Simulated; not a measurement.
# KLiBrCl: the cost of one run

Method: DFT PBE, scalar-relativistic, plane waves, PAW.

## Step 1: The starting structure

It takes space group P4/mmm (No. 123, tetragonal). Conventional cell: a = 4.311 Å, b = 4.311 Å, c = 6.868 Å, α = 90.00°, β = 90.00°, γ = 90.00°. K (site symmetry 4/mmm) has 4 Cl at 3.05 Å and 2 I at 3.43 Å as nearest neighbours. Around Li (site symmetry 4/mmm) lie 4 I at 3.05 Å and 2 Cl at 3.43 Å. Around I (site symmetry 4/mmm) lie 4 Li at 3.05 Å and 2 K at 3.43 Å. Cl (site symmetry 4/mmm) is surrounded by 4 K at 3.05 Å and 2 Li at 3.43 Å.

Coordinates:

```
CELL_PARAMETERS angstrom
4.31065 0.00000 0.00000
0.00000 4.31065 0.00000
0.00000 0.00000 6.86751
ATOMIC_POSITIONS crystal
K 0.50000 0.50000 0.50000
Li 0.00000 0.00000 0.00000
I 0.50000 0.50000 0.00000
Cl 0.00000 0.00000 0.50000
```

The structure comes from the Materials Project (structure only).

## Step 2: Substitution of an element, cell strained: I → Br, first probe

The change: Br takes all sites of I, and lengths are scaled by 0.980 as a first guess of the size; strain xx, yy, zz, yz, xz, xy = -3.1, -3.1, -3.1, +0.0, +0.0, +0.0 %.

The input, input.yaml:

```yaml
crystal:
  lattice:
    - [4.094190227, 0.0, 0.0]
    - [0.0, 4.094190227, 0.0]
    - [0.0, 0.0, 6.5226661174]
  atoms:
    - { symbol: K, position: [0.5, 0.5, 0.5] }
    - { symbol: Li, position: [0.0, 0.0, 0.0] }
    - { symbol: Br, position: [0.5, 0.5, 0.0] }
    - { symbol: Cl, position: [0.0, 0.0, 0.5] }
basis:
  ecutwfc: 420
kpoints:
  mp_grid: { grid: [4, 4, 4] }
hamiltonian:
  xc: pbe
scf:
  occupations: { method: gaussian, width: 0.1 }
output:
  forces: true
  stress: true
  eigenvalues: true
```

On the command line:

```bash
$ dft run input.yaml --threads 1 --pin off --max-ram 1331MiB --backend cpu --events-out ev --progress --plain --runs-dir out
```

What time and memory should one allow on 1 thread of an x86-64 CPU, shared host?

About 5.1 s, with a peak of 0.38 GiB.
